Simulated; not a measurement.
# LiMo3: what a guessed cell relaxes into, part 2 of 3

Where does this trial cell of LiMo3 go when cell and atoms are let free?

DFT PBE, scalar-relativistic, plane waves, PAW. Earlier steps stand in the parts before.

### 3 Rough relaxation on the coarse mesh

Changes to input.yaml since step 2:

```diff
@@ -23 +23,6 @@
   eigenvalues: true
+relax:
+  adjacent_minimum: "off"
+  f_tol: 0.04
+  max_steps: 70
+  cell: { stress_tol: 0.4 }
```

Started as:

```
$ dft run input.yaml --threads 1 --pin off --max-ram 2048MiB --backend cpu --events-out ev --progress --plain --runs-dir out
```

Log:

```text
Warning: RAYON_NUM_THREADS=1 ignored (pool sized by the plan → 1); use --threads N
Engine: dft, aarch64-unknown-linux-gnu
Pseudopotentials: kind: paw
Pseudopotential: Li, paw, valence charge 3, recommended cutoff 420 eV (normal), Li.paw
Pseudopotential: Mo, paw, valence charge 14, recommended cutoff 420 eV (normal), Mo.paw
Functional definition: PBE
  parameter kappa = 0.804
  parameter beta = 0.06672455060314922
  exchange = pbe_x(kappa = kappa, mu = beta*pi^2/3)
  correlation = pbe_c(beta = beta)
Crystal: 4 atoms, lattice volume = 120.521 Å³
Basis set: ecut = 420 eV, 2375 PW (Γ), exchange–correlation on 90×90×48 points (8 copies of the dense FFT grid, shifted against one another)
Bands: 27, of which v1, the nominal top of the filled ones, is band 23 counted from 1 (22 counted from 0)
Symmetry: 24 space group operations
Space group: P6/mmm (ITA 191), of the structure as read, at distance tolerance 4.9e-5 Å
k-points: 12 of 54
Non-local potential: Li, projectors of the file, l = 0: 3, l = 1: 2, l = 2: 1
Non-local potential: Mo, projectors of the file, l = 0: 3, l = 1: 2, l = 2: 2, l = 3: 1
PAW form: soft (Blöchl's): semilocal exchange-correlation on the pseudo side does not see the compensation charge
PAW one-centre angular grid: Li, 110 points (default); XC on 64 Gauss nodes
PAW one-centre angular grid: Mo, 590 points (default); XC on 64 Gauss nodes
Initial density: superposition of atomic densities (neutral atoms: chi_scale 0, normalization atom), corrected by the library's trained network
Initial wavefunctions: pseudopotential atomic-orbital guess
Functional: x = pbe(κ = 0.804, μ = 0.2195149727645171), c = pbe(β = 0.06672455060314922)
SCF iter   1: F=—  HF=-15062.224002 eV  |F-HF|=—  |Δ(HF+E_count)|=         —  Δρ=5.93e-3  dr2=4.98e-2  ethr=1.77e-3  ⟨swp⟩=3.7  Hψ=1059  notcnv=0
preconditioner: auto → Kerker (q_TF=auto, 2.315 Å⁻¹)  [metal: Δε(μ)=0.046 eV  Ē_g=1.731 eV  σ=0.100 eV  W_gap=0.25  n_scr=32 (ndim 8)  ℏωp=14.7 eV  f_vac=0.000  D(μ)=6.26/eV (n_scr^D=68)]
SCF iter   2: F=—  HF=-15062.216408 eV  |F-HF|=—  |Δ(HF+E_count)|=   7.59e-3  Δρ=2.48e-3  dr2=1.33e-2  ethr=1.11e-4  ⟨swp⟩=1.5  Hψ=469  notcnv=0
SCF iter   3: F=—  HF=-15062.213660 eV  |F-HF|=—  |Δ(HF+E_count)|=   2.75e-3  Δρ=6.54e-4  dr2=1.43e-3  ethr=2.96e-5  ⟨swp⟩=2.3  Hψ=416  notcnv=0
SCF iter   4: F=—  HF=-15062.213347 eV  |F-HF|=—  |Δ(HF+E_count)|=   3.13e-4  Δρ=1.86e-4  dr2=7.88e-5  ethr=3.18e-6  ⟨swp⟩=2.0  Hψ=428  notcnv=0
SCF iter   5: F=—  HF=-15062.213336 eV  |F-HF|=—  |Δ(HF+E_count)|=   1.11e-5  Δρ=7.43e-5  dr2=1.33e-5  ethr=1.75e-7  ⟨swp⟩=2.2  Hψ=467  notcnv=0
SCF iter   6: F=—  HF=-15062.213333 eV  |F-HF|=—  |Δ(HF+E_count)|=   2.34e-6  Δρ=2.26e-5  dr2=8.19e-7  ethr=2.95e-8  ⟨swp⟩=2.0  Hψ=416  notcnv=0
SCF iter   7: F=-15062.213333 eV  HF=-15062.213333 eV  |F-HF|=7.21e-9  |Δ(HF+E_count)|=   3.24e-8  Δρ=5.16e-6  dr2=2.64e-8  ethr=2.22e-10  ⟨swp⟩=5.1  Hψ=1161  notcnv=0
SCF 1 converged in 7 iterations: F = -15062.213333 eV  dr2 = 2.64e-8
relax step   1: F+E_penalty+E_count = -15062.21333330 eV  Δ(F+E_penalty+E_count) = +0.000e0 eV  max|allowed force component| = 1.104e-29 eV/Å  Δτ_max = 0.0000 Å  P = -25.609 GPa  Ω = 120.521 Å³  (7 SCF iters, dr2 threshold 1.00e-7 eV, accepted)
Crystal: 4 atoms, lattice volume = 104.592 Å³
Basis set: ecut = 420 eV, 2069 PW (Γ), exchange–correlation on 90×90×48 points (8 copies of the dense FFT grid, shifted against one another)
Initial density: handed on by an earlier stage of this run
Initial wavefunctions: those handed on with the density
iter 1 solved again at ethr=7.64e-4 eV; its pass at ethr=3.10e-3 eV (dr2=3.44e-1 eV) is discarded
SCF iter   1: F=—  HF=-15064.958669 eV  |F-HF|=—  |Δ(HF+E_count)|=         —  Δρ=1.25e-2  dr2=3.46e-1  ethr=7.64e-4  ⟨swp⟩=1.0  Hψ=1698  notcnv=0
preconditioner: auto → Kerker (q_TF=auto, 2.371 Å⁻¹)  [metal: Δε(μ)=0.076 eV  Ē_g=2.134 eV  σ=0.100 eV  W_gap=0.38  n_scr=32 (ndim 8)  ℏωp=15.8 eV  f_vac=0.000  D(μ)=4.23/eV (n_scr^D=32)]
SCF iter   2: F=—  HF=-15064.899318 eV  |F-HF|=—  |Δ(HF+E_count)|=   5.94e-2  Δρ=5.71e-3  dr2=7.73e-2  ethr=7.64e-4  ⟨swp⟩=2.0  Hψ=453  notcnv=0
SCF iter   3: F=—  HF=-15064.886249 eV  |F-HF|=—  |Δ(HF+E_count)|=   1.31e-2  Δρ=1.56e-3  dr2=6.71e-3  ethr=1.72e-4  ⟨swp⟩=2.0  Hψ=414  notcnv=0
SCF iter   4: F=—  HF=-15064.884775 eV  |F-HF|=—  |Δ(HF+E_count)|=   1.47e-3  Δρ=4.40e-4  dr2=7.02e-4  ethr=1.49e-5  ⟨swp⟩=1.9  Hψ=417  notcnv=0
SCF iter   5: F=—  HF=-15064.884599 eV  |F-HF|=—  |Δ(HF+E_count)|=   1.76e-4  Δρ=1.87e-4  dr2=5.15e-5  ethr=1.56e-6  ⟨swp⟩=2.0  Hψ=426  notcnv=0
SCF iter   6: F=—  HF=-15064.884604 eV  |F-HF|=—  |Δ(HF+E_count)|=   5.63e-6  Δρ=4.12e-5  dr2=1.39e-6  ethr=1.15e-7  ⟨swp⟩=2.0  Hψ=425  notcnv=0
SCF iter   7: F=-15064.884605 eV  HF=-15064.884605 eV  |F-HF|=1.99e-8  |Δ(HF+E_count)|=   3.93e-7  Δρ=1.19e-5  dr2=1.27e-7  ethr=8.89e-10  ⟨swp⟩=6.4  Hψ=1331  notcnv=0
SCF 2 converged in 7 iterations: F = -15064.884605 eV  dr2 = 1.27e-7
relax step   2: F+E_penalty+E_count = -15064.88460482 eV  Δ(F+E_penalty+E_count) = -2.671e0 eV  max|allowed force component| = 4.664e-29 eV/Å  Δτ_max = 0.0000 Å  P = -27.772 GPa  Ω = 104.592 Å³  energy of the carried Pulay correction = +1.414e-3 eV  (7 SCF iters, dr2 threshold 4.00e-7 eV, accepted)
Crystal: 4 atoms, lattice volume = 90.909 Å³
Basis set: ecut = 420 eV, 1727 PW (Γ), exchange–correlation on 90×90×48 points (8 copies of the dense FFT grid, shifted against one another)
iter 1 solved again at ethr=5.28e-4 eV; its pass at ethr=3.10e-3 eV (dr2=2.37e-1 eV) is discarded
SCF iter   1: F=—  HF=-15067.341202 eV  |F-HF|=—  |Δ(HF+E_count)|=         —  Δρ=1.14e-2  dr2=2.38e-1  ethr=5.28e-4  ⟨swp⟩=1.0  Hψ=1739  notcnv=0
preconditioner: auto → none  [insulator: Δε(μ)=0.174 eV  Ē_g=2.525 eV  σ=0.100 eV  W_gap=0.70  n_scr=14 (ndim 8)  ℏωp=17.0 eV  f_vac=0.000  D(μ)=3.50/eV (n_scr^D=32)  ε∞_Penn≈46.2]
SCF iter   2: F=—  HF=-15067.296639 eV  |F-HF|=—  |Δ(HF+E_count)|=   4.46e-2  Δρ=5.49e-3  dr2=4.11e-2  ethr=5.28e-4  ⟨swp⟩=2.1  Hψ=493  notcnv=0
SCF iter   3: F=—  HF=-15067.288455 eV  |F-HF|=—  |Δ(HF+E_count)|=   8.18e-3  Δρ=2.32e-3  dr2=2.92e-3  ethr=9.14e-5  ⟨swp⟩=2.2  Hψ=470  notcnv=0
SCF iter   4: F=—  HF=-15067.288698 eV  |F-HF|=—  |Δ(HF+E_count)|=   2.42e-4  Δρ=5.55e-4  dr2=2.54e-4  ethr=6.48e-6  ⟨swp⟩=1.9  Hψ=423  notcnv=0
SCF iter   5: F=—  HF=-15067.288696 eV  |F-HF|=—  |Δ(HF+E_count)|=   1.66e-6  Δρ=1.18e-4  dr2=1.26e-5  ethr=5.65e-7  ⟨swp⟩=2.4  Hψ=474  notcnv=0
SCF iter   6: F=—  HF=-15067.288696 eV  |F-HF|=—  |Δ(HF+E_count)|=   1.73e-7  Δρ=2.13e-5  dr2=4.58e-7  ethr=2.81e-8  ⟨swp⟩=2.1  Hψ=430  notcnv=0
SCF iter   7: F=-15067.288696 eV  HF=-15067.288696 eV  |F-HF|=6.21e-9  |Δ(HF+E_count)|=   2.39e-8  Δρ=4.36e-6  dr2=1.18e-8  ethr=8.89e-10  ⟨swp⟩=5.2  Hψ=1076  notcnv=0
SCF 3 converged in 7 iterations: F = -15067.288696 eV  dr2 = 1.18e-8
relax step   3: F+E_penalty+E_count = -15067.28869604 eV  Δ(F+E_penalty+E_count) = -2.404e0 eV  max|allowed force component| = 6.666e-29 eV/Å  Δτ_max = 0.0000 Å  P = -27.602 GPa  Ω = 90.909 Å³  energy of the carried Pulay correction = +2.800e-3 eV  (7 SCF iters, dr2 threshold 4.00e-7 eV, accepted)
Crystal: 4 atoms, lattice volume = 79.313 Å³
Basis set: ecut = 420 eV, 1581 PW (Γ), exchange–correlation on 90×90×48 points (8 copies of the dense FFT grid, shifted against one another)
iter 1 solved again at ethr=3.17e-4 eV; its pass at ethr=3.10e-3 eV (dr2=1.43e-1 eV) is discarded
SCF iter   1: F=—  HF=-15069.235811 eV  |F-HF|=—  |Δ(HF+E_count)|=         —  Δρ=9.85e-3  dr2=1.43e-1  ethr=3.17e-4  ⟨swp⟩=1.0  Hψ=1795  notcnv=0
preconditioner: auto → none  [insulator: Δε(μ)=0.172 eV  Ē_g=2.964 eV  σ=0.100 eV  W_gap=0.53  n_scr=14 (ndim 8)  ℏωp=18.2 eV  f_vac=0.000  D(μ)=3.16/eV (n_scr^D=32)  ε∞_Penn≈38.6]
SCF iter   2: F=—  HF=-15069.206150 eV  |F-HF|=—  |Δ(HF+E_count)|=   2.97e-2  Δρ=3.93e-3  dr2=9.49e-3  ethr=3.17e-4  ⟨swp⟩=2.1  Hψ=490  notcnv=0
SCF iter   3: F=—  HF=-15069.205304 eV  |F-HF|=—  |Δ(HF+E_count)|=   8.47e-4  Δρ=1.97e-3  dr2=1.68e-3  ethr=2.11e-5  ⟨swp⟩=2.0  Hψ=444  notcnv=0
SCF iter   4: F=—  HF=-15069.205528 eV  |F-HF|=—  |Δ(HF+E_count)|=   2.25e-4  Δρ=6.74e-4  dr2=2.12e-4  ethr=3.73e-6  ⟨swp⟩=1.9  Hψ=412  notcnv=0
SCF iter   5: F=—  HF=-15069.205547 eV  |F-HF|=—  |Δ(HF+E_count)|=   1.86e-5  Δρ=1.37e-4  dr2=8.69e-6  ethr=4.72e-7  ⟨swp⟩=2.1  Hψ=416  notcnv=0
SCF iter   6: F=-15069.205549 eV  HF=-15069.205549 eV  |F-HF|=2.81e-8  |Δ(HF+E_count)|=   1.85e-6  Δρ=1.74e-5  dr2=7.94e-8  ethr=8.89e-10  ⟨swp⟩=4.0  Hψ=1447  notcnv=0
SCF 4 converged in 6 iterations: F = -15069.205549 eV  dr2 = 7.94e-8
relax step   4: F+E_penalty+E_count = -15069.20554886 eV  Δ(F+E_penalty+E_count) = -1.917e0 eV  max|allowed force component| = 2.952e-29 eV/Å  Δτ_max = 0.0000 Å  P = -23.512 GPa  Ω = 79.313 Å³  energy of the carried Pulay correction = +4.124e-3 eV  (6 SCF iters, dr2 threshold 4.00e-7 eV, accepted)
Crystal: 4 atoms, lattice volume = 69.484 Å³
Basis set: ecut = 420 eV, 1347 PW (Γ), exchange–correlation on 90×90×48 points (8 copies of the dense FFT grid, shifted against one another)
iter 1 solved again at ethr=1.44e-4 eV; its pass at ethr=3.10e-3 eV (dr2=6.46e-2 eV) is discarded
SCF iter   1: F=—  HF=-15070.441978 eV  |F-HF|=—  |Δ(HF+E_count)|=         —  Δρ=8.26e-3  dr2=6.47e-2  ethr=1.44e-4  ⟨swp⟩=1.0  Hψ=1813  notcnv=0
preconditioner: auto → Kerker (q_TF=auto, 2.538 Å⁻¹)  [metal: Δε(μ)=0.038 eV  Ē_g=3.456 eV  σ=0.100 eV  W_gap=0.21  n_scr=14 (ndim 8)  ℏωp=19.4 eV  f_vac=0.000  D(μ)=3.81/eV (n_scr^D=32)]
SCF iter   2: F=—  HF=-15070.434379 eV  |F-HF|=—  |Δ(HF+E_count)|=   7.60e-3  Δρ=4.78e-3  dr2=2.01e-2  ethr=1.44e-4  ⟨swp⟩=1.7  Hψ=335  notcnv=0
SCF iter   3: F=—  HF=-15070.431790 eV  |F-HF|=—  |Δ(HF+E_count)|=   2.59e-3  Δρ=8.30e-4  dr2=8.35e-4  ethr=4.46e-5  ⟨swp⟩=2.0  Hψ=403  notcnv=0
SCF iter   4: F=—  HF=-15070.431617 eV  |F-HF|=—  |Δ(HF+E_count)|=   1.73e-4  Δρ=2.83e-4  dr2=6.34e-5  ethr=1.85e-6  ⟨swp⟩=2.0  Hψ=404  notcnv=0
SCF iter   5: F=—  HF=-15070.431617 eV  |F-HF|=—  |Δ(HF+E_count)|=   4.60e-8  Δρ=5.24e-5  dr2=1.80e-6  ethr=1.41e-7  ⟨swp⟩=2.0  Hψ=540  notcnv=0
SCF iter   6: F=-15070.431618 eV  HF=-15070.431618 eV  |F-HF|=1.03e-8  |Δ(HF+E_count)|=   3.05e-7  Δρ=9.97e-6  dr2=6.18e-8  ethr=8.89e-10  ⟨swp⟩=5.6  Hψ=1313  notcnv=0
SCF 5 converged in 6 iterations: F = -15070.431618 eV  dr2 = 6.18e-8
relax step   5: F+E_penalty+E_count = -15070.43161773 eV  Δ(F+E_penalty+E_count) = -1.226e0 eV  max|allowed force component| = 1.367e-29 eV/Å  Δτ_max = 0.0000 Å  P = -13.372 GPa  Ω = 69.484 Å³  energy of the carried Pulay correction = +5.373e-3 eV  (6 SCF iters, dr2 threshold 4.00e-7 eV, accepted)
Crystal: 4 atoms, lattice volume = 61.021 Å³
Basis set: ecut = 420 eV, 1191 PW (Γ), exchange–correlation on 90×90×48 points (8 copies of the dense FFT grid, shifted against one another)
iter 1 solved again at ethr=5.98e-5 eV; its pass at ethr=3.10e-3 eV (dr2=2.69e-2 eV) is discarded
SCF iter   1: F=—  HF=-15070.700565 eV  |F-HF|=—  |Δ(HF+E_count)|=         —  Δρ=7.13e-3  dr2=2.69e-2  ethr=5.98e-5  ⟨swp⟩=1.1  Hψ=1813  notcnv=0
preconditioner: auto → Kerker (q_TF=auto, 2.593 Å⁻¹)  [metal: Δε(μ)=0.026 eV  Ē_g=4.022 eV  σ=0.100 eV  W_gap=0.14  n_scr=14 (ndim 8)  ℏωp=20.7 eV  f_vac=0.000  D(μ)=4.02/eV (n_scr^D=44)]
SCF iter   2: F=—  HF=-15070.699654 eV  |F-HF|=—  |Δ(HF+E_count)|=   9.11e-4  Δρ=4.30e-3  dr2=9.53e-3  ethr=5.98e-5  ⟨swp⟩=1.3  Hψ=328  notcnv=0
SCF iter   3: F=—  HF=-15070.699366 eV  |F-HF|=—  |Δ(HF+E_count)|=   2.89e-4  Δρ=5.55e-4  dr2=3.33e-4  ethr=2.12e-5  ⟨swp⟩=2.0  Hψ=398  notcnv=0
SCF iter   4: F=—  HF=-15070.699308 eV  |F-HF|=—  |Δ(HF+E_count)|=   5.79e-5  Δρ=2.27e-4  dr2=3.51e-5  ethr=7.40e-7  ⟨swp⟩=2.1  Hψ=412  notcnv=0
SCF iter   5: F=—  HF=-15070.699306 eV  |F-HF|=—  |Δ(HF+E_count)|=   2.34e-6  Δρ=5.51e-5  dr2=1.90e-6  ethr=7.79e-8  ⟨swp⟩=2.0  Hψ=548  notcnv=0
SCF iter   6: F=-15070.699306 eV  HF=-15070.699306 eV  |F-HF|=1.28e-8  |Δ(HF+E_count)|=   2.45e-8  Δρ=9.07e-6  dr2=6.30e-8  ethr=8.89e-10  ⟨swp⟩=5.2  Hψ=1353  notcnv=0
SCF 6 converged in 6 iterations: F = -15070.699306 eV  dr2 = 6.30e-8
relax step   6: F+E_penalty+E_count = -15070.69930559 eV  Δ(F+E_penalty+E_count) = -2.677e-1 eV  max|allowed force component| = 2.736e-29 eV/Å  Δτ_max = 0.0000 Å  P = +5.931 GPa  Ω = 61.021 Å³  energy of the carried Pulay correction = +6.551e-3 eV  (6 SCF iters, dr2 threshold 4.00e-7 eV, accepted)
Crystal: 4 atoms, lattice volume = 63.054 Å³
Basis set: ecut = 420 eV, 1215 PW (Γ), exchange–correlation on 90×90×48 points (8 copies of the dense FFT grid, shifted against one another)
iter 1 solved again at ethr=2.96e-6 eV; its pass at ethr=3.10e-3 eV (dr2=1.33e-3 eV) is discarded
SCF iter   1: F=—  HF=-15070.736748 eV  |F-HF|=—  |Δ(HF+E_count)|=         —  Δρ=1.70e-3  dr2=1.33e-3  ethr=2.96e-6  ⟨swp⟩=2.3  Hψ=1822  notcnv=0
preconditioner: auto → Kerker (q_TF=auto, 2.579 Å⁻¹)  [metal: Δε(μ)=0.030 eV  Ē_g=3.854 eV  σ=0.100 eV  W_gap=0.17  n_scr=14 (ndim 8)  ℏωp=20.4 eV  f_vac=0.000  D(μ)=3.67/eV (n_scr^D=32)]
SCF iter   2: F=—  HF=-15070.736824 eV  |F-HF|=—  |Δ(HF+E_count)|=   7.58e-5  Δρ=1.04e-3  dr2=5.22e-4  ethr=2.95e-6  ⟨swp⟩=1.1  Hψ=325  notcnv=0
SCF iter   3: F=—  HF=-15070.736844 eV  |F-HF|=—  |Δ(HF+E_count)|=   2.01e-5  Δρ=1.24e-4  dr2=1.99e-5  ethr=1.16e-6  ⟨swp⟩=2.1  Hψ=391  notcnv=0
SCF iter   4: F=—  HF=-15070.736841 eV  |F-HF|=—  |Δ(HF+E_count)|=   3.76e-6  Δρ=5.45e-5  dr2=2.25e-6  ethr=4.42e-8  ⟨swp⟩=2.0  Hψ=530  notcnv=0
iter 5 did not close the SCF: its close was put off for the readings that it lacked (scf_convergence_deferred on its scf_iter line)
SCF iter   5: F=-15070.736840 eV  HF=-15070.736840 eV  |F-HF|=2.71e-8  |Δ(HF+E_count)|=   2.08e-7  Δρ=1.68e-5  dr2=1.73e-7  ethr=5.01e-9  ⟨swp⟩=2.0  Hψ=548  notcnv=0
SCF iter   6: F=-15070.736840 eV  HF=-15070.736840 eV  |F-HF|=3.22e-10  |Δ(HF+E_count)|=   5.59e-9  Δρ=2.66e-6  dr2=4.55e-9  ethr=3.85e-10  ⟨swp⟩=2.1  Hψ=1146  notcnv=0
SCF 7 converged in 6 iterations: F = -15070.736840 eV  dr2 = 4.55e-9
relax step   7: F+E_penalty+E_count = -15070.73684033 eV  Δ(F+E_penalty+E_count) = -3.753e-2 eV  max|allowed force component| = 3.373e-29 eV/Å  Δτ_max = 0.0000 Å  P = -0.022 GPa  Ω = 63.054 Å³  energy of the carried Pulay correction = +6.259e-3 eV  (6 SCF iters, dr2 threshold 4.00e-7 eV, accepted)
Basis set: ecut = 420 eV, 1215 PW (Γ), exchange–correlation on 72×72×36 points (8 copies of the dense FFT grid, shifted against one another)
Initial wavefunctions: pseudopotential atomic-orbital guess (no wavefunctions were taken with the density)
iter 1 solved again at ethr=7.36e-8 eV; its pass at ethr=3.10e-3 eV (dr2=3.31e-5 eV) is discarded
SCF iter   1: F=—  HF=-15070.733398 eV  |F-HF|=—  |Δ(HF+E_count)|=         —  Δρ=4.84e-4  dr2=1.64e-5  ethr=7.36e-8  ⟨swp⟩=3.0  Hψ=1972  notcnv=0
preconditioner: auto → Kerker (q_TF=auto, 2.579 Å⁻¹)  [metal: Δε(μ)=0.022 eV  Ē_g=3.855 eV  σ=0.100 eV  W_gap=0.12  n_scr=14 (ndim 8)  ℏωp=20.4 eV  f_vac=0.000  D(μ)=3.74/eV (n_scr^D=32)]
SCF iter   2: F=—  HF=-15070.733424 eV  |F-HF|=—  |Δ(HF+E_count)|=   2.56e-5  Δρ=2.54e-4  dr2=4.36e-6  ethr=3.65e-8  ⟨swp⟩=1.1  Hψ=338  notcnv=0
SCF iter   3: F=—  HF=-15070.733435 eV  |F-HF|=—  |Δ(HF+E_count)|=   1.14e-5  Δρ=9.30e-6  dr2=1.75e-8  ethr=9.69e-9  ⟨swp⟩=2.0  Hψ=570  notcnv=0
iter 4 did not close the SCF: its close was put off for the readings that it lacked (scf_convergence_deferred on its scf_iter line)
SCF iter   4: F=-15070.733435 eV  HF=-15070.733435 eV  |F-HF|=1.33e-10  |Δ(HF+E_count)|=   1.71e-8  Δρ=2.28e-6  dr2=1.69e-9  ethr=3.89e-11  ⟨swp⟩=2.1  Hψ=442  notcnv=0
iter 5 did not close the SCF: its close was put off for the readings that it lacked (scf_convergence_deferred on its scf_iter line)
SCF iter   5: F=-15070.733435 eV  HF=-15070.733435 eV  |F-HF|=1.82e-12  |Δ(HF+E_count)|=  1.11e-10  Δρ=2.84e-7  dr2=5.00e-11  ethr=3.76e-12  ⟨swp⟩=2.0  Hψ=413  notcnv=0
SCF iter   6: F=-15070.733435 eV  HF=-15070.733435 eV  |F-HF|=3.64e-12  |Δ(HF+E_count)|=  1.82e-12  Δρ=6.42e-8  dr2=3.22e-12  ethr=1.00e-12  ⟨swp⟩=2.0  Hψ=859  notcnv=0
SCF 8 converged in 6 iterations: F = -15070.733435 eV  dr2 = 3.22e-12
relax step   8: F+E_penalty+E_count = -15070.73343516 eV  Δ(F+E_penalty+E_count) = +3.405e-3 eV  max|allowed force component| = 3.576e-29 eV/Å  Δτ_max = 0.0000 Å  P = -0.031 GPa  Ω = 63.054 Å³  stress off target by 5.53e-2 GPa  SCF on the basis re-selected at this cell (its energy is not comparable with the rows above)  (6 SCF iters)
basis re-selected at this cell: Δ(F+E_penalty+E_count) = +3.405e-3 eV, ΔP = -0.009 GPa vs the last step (what re-selecting the basis moved, of the pressure what is left beyond the Pulay correction that the steps carried, after the strain that the cell walked since its last selection, with what the two solves' SCF thresholds leave and, on support functions, any second-order correction that the steps lacked; it is no measure of the basis error at this ecutwfc). The dense FFT grid was sized anew with the basis: this SCF ran on 36×36×18 points, the steps before it on 45×45×24, so part of this shift can come from that change (see relax.cell in the input reference). This SCF's stress stands 5.53e-2 GPa from its target on what of the cell is left free (relax.cell.stress_tol is 4.00e-1 GPa) and its largest allowed force component is 3.58e-29 eV/Å (relax.f_tol is 4.00e-2 eV/Å): within both
SCF converged after 6 iterations
Free energy (F): -15070.733435 eV
Harris-Foulkes:  -15070.733435 eV  (|F-HF|=3.64e-12)
Internal energy: -15070.714761 eV  (E = F + TS)
E sigma→0 (E₀):  -15070.724098 eV
Entropy (-TS):   -0.018675 eV (-4.669 meV/atom)
Fermi energy:    15.631977 eV
--- Per-component energies (eV) ---
  E_band       = -418.323512
  E_kinetic    = 1346.062406
  E_local      = -3353.965025  (includes V_loc(G=0)·N_el)
  E_nonlocal   = 400.446885
  E_hartree    = 1167.435988
  E_xc         = -559.666616
  E_vxc        = -698.811887  (∫ρ·V_xc dr)
  E_paw        = -9626.506813  (= ΣΔE_a)
  E_vpaw       = -446.928079  (= ΣTr[D̂ρ^β])
  E_aug_tail   = 0.000184  (compensation charges beyond the density's cutoff)
  E_ewald      = -4444.521769
  E_smearing   = -0.018675  (= −TS)
  E_closure    = -0.000000  (closes the sum)
  Σ components = -15070.733435   (vs F -15070.733435, Δ=0.00e0)
--- Forces (eV/Å), atoms counted from 1 ---
  atom   1  Li     0.00000000    -0.00000000     0.00000000
  atom   2  Mo     0.00000000     0.00000000     0.00000000
  atom   3  Mo    -0.00000000    -0.00000000     0.00000000
  atom   4  Mo     0.00000000     0.00000000     0.00000000
  max |Σ_I F_I| component: 1.58e-29 eV/Å
--- Stress (GPa, compression-positive) ---
       -0.018931       0.000000       0.000000
        0.000000      -0.018931       0.000000
        0.000000       0.000000      -0.055321
  P = ⅓ Tr σ = -0.0311 GPa (-0.311 kbar)
--- Band table (eV; the first three rows and the last of 12) ---
  k-point 0: bands = ["-45.2240", "-44.9988", "-44.9988", "-29.0279", "-20.1573", "-19.5095", "-19.5095", "-18.7036", "-18.5656", "-18.5656", "-18.4151", "-18.2616", "-18.2616", "9.5182", "11.0393", "11.9445", "12.2816", "12.2816", "12.8493", "12.8493", "16.4353", "16.5043", "16.5043", "17.2846", "17.3239", "17.3239", "17.6349"]
  k-point 1: bands = ["-45.1678", "-44.9449", "-44.9449", "-29.0175", "-20.0966", "-19.4563", "-19.4563", "-18.8515", "-18.6706", "-18.6706", "-18.6627", "-18.5272", "-18.5272", "10.1806", "11.4972", "12.5928", "12.5928", "12.9286", "13.4904", "14.3989", "14.3989", "14.5843", "14.5843", "17.4993", "17.4993", "18.2796", "18.6296"]
  k-point 2: bands = ["-45.0535", "-44.8352", "-44.8352", "-28.9968", "-19.9727", "-19.6694", "-19.4412", "-19.4412", "-19.3482", "-19.3482", "-18.5798", "-18.4494", "-18.4494", "11.0931", "11.3069", "12.4670", "12.5994", "12.5994", "13.2301", "13.2301", "15.4259", "16.5029", "17.0992", "17.0992", "17.8318", "17.8318", "18.3957"]
  k-point 11: bands = ["-44.8886", "-44.8886", "-44.7797", "-28.9864", "-19.9324", "-19.9324", "-19.8068", "-19.3466", "-19.3466", "-19.0998", "-18.7576", "-18.7576", "-18.6223", "11.8186", "11.8186", "12.0845", "13.7690", "13.7690", "14.4712", "14.4832", "14.4832", "15.3843", "15.3843", "15.4780", "15.6820", "17.9248", "17.9248"]
--- Relaxed structure (7 steps of the walk, 7 accepted, 1 SCFs on fresh bases) ---
  F+E_penalty+E_count = -15070.73343516 eV   max|allowed force component| = 3.576e-29 eV/Å   (the final SCF, on the basis selected at the relaxed cell)
  cell:  # Å, volume = 63.0538 Å³
    - [5.32996964705969, -2.37715555720685e-9, 2.1633257104018443e-26]
    - [-2.6649848214711684, 4.615889116942249, -4.2006805631478464e-17]
    - [1.0361463048780998e-33, -2.4893746127570587e-17, 2.562896037111525]
  atoms:
    - { symbol: Li, position: [1.925929944387236e-34, 0.0, 0.5] }
    - { symbol: Mo, position: [0.49999999999999994, 2.276123460689055e-44, 2.3597417723721336e-39] }
    - { symbol: Mo, position: [0.5, 0.5, -1.5407439555097887e-33] }
    - { symbol: Mo, position: [-2.7755575615628914e-17, 0.49999999999999994, -1.5407439555097887e-33] }
```

It took 19 s on 1 thread of Arm Neoverse V1, shared host; peak memory 0.37 GiB.

Relaxation path:

```
step  E - E(step 1) (eV/cell)  largest force component (eV/Å)  pressure (GPa)  volume (Å³)
   1                   0.0000                          0.0000          -25.61       120.52
   2                  -2.6713                          0.0000          -27.77       104.59
   3                  -5.0754                          0.0000          -27.60        90.91
   4                  -6.9922                          0.0000          -23.51        79.31
   5                  -8.2183                          0.0000          -13.37        69.48
   6                  -8.4860                          0.0000            5.93        61.02
   7                  -8.5235                          0.0000           -0.02        63.05
   8                  -8.5201                          0.0000           -0.03        63.05
```

Step 1 is the start. Step 8 repeats the geometry before it on a plane-wave basis chosen anew for that cell, so its energy need not be comparable with the rows above.

|  | before | after | change |
| --- | --- | --- | --- |
| a (Å) | 6.473 | 5.330 | -17.7 % |
| b (Å) | 6.473 | 5.330 | -17.7 % |
| c (Å) | 3.322 | 2.563 | -22.8 % |
| volume (Å³/atom) | 30.13 | 15.76 | -47.7 % |
| shortest distance (Å) | 3.236 | 2.563 | -20.8 % |
| space group (0.01 Å) | P6/mmm | P6/mmm | same |

Forces and stress were held to the start's 24 operations: a distortion of lower symmetry was not tested.

(Continued in part 3 of 3.)
